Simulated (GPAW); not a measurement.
Runs of GPAW 26.7.0 on SiO. Symmetry: F-43m, No. 216, cubic system. Conventional cell: a = 4.867 Å, b = 4.867 Å, c = 4.867 Å, α = 90.00°, β = 90.00°, γ = 90.00°. Si (site symmetry -43m) has 4 O at 2.11 Å as nearest neighbours. O (site symmetry -43m) has 4 Si at 2.11 Å as nearest neighbours. The cell was built by a generator and needn't be a form met in nature.

| level | potentials or basis | eigensolver | gap on the mesh (eV) | pressure (GPa) | relaxed volume (Å³/atom) |
| --- | --- | --- | --- | --- | --- |
| revPBE | the program's PAW data sets (release 1.2.1) made for this functional, pw | - | none | 0.0 | 14.87 |
| TPSS | GPAW PAW data sets (gpaw-data 1.2.1), pw | davidson | none | 0.0 | 13.99 |
| RPBE | the program's PAW data sets (release 1.2.1) made for this functional, pw | - | none | -0.1 | 15.02 |
| BLYP | PAW data sets generated in the run's folder for this functional, pw | davidson | none | 0.1 | (a) |

Alike in all rows: task relaxation of cell and atoms; no spin polarisation; cell relaxed; k mesh 8 × 8 × 8; cutoff (eV) 800; smearing fermi-dirac 0.05 eV.

Problem. Fill in the values left out.

Solution. (a) 15.95.

Caveats: the real-space grid changes only in steps as the cell moves; the PAW data sets were made with another functional, which shifts forces and pressure a little (some runs).

A gap of «none» marks a metal or a gap under the smearing width.

Runs at the PBE level aren't shown here.

Wall-clock times with 2 atoms in the input: revPBE cell relaxation, 34 s; RPBE cell relaxation, 34 s; BLYP cell relaxation, 41 s; TPSS cell relaxation, 3.2 min. They ran on one thread of Arm Neoverse V1. The times give a sense of scale, and aren't a controlled comparison. The hosts were shared with other jobs.
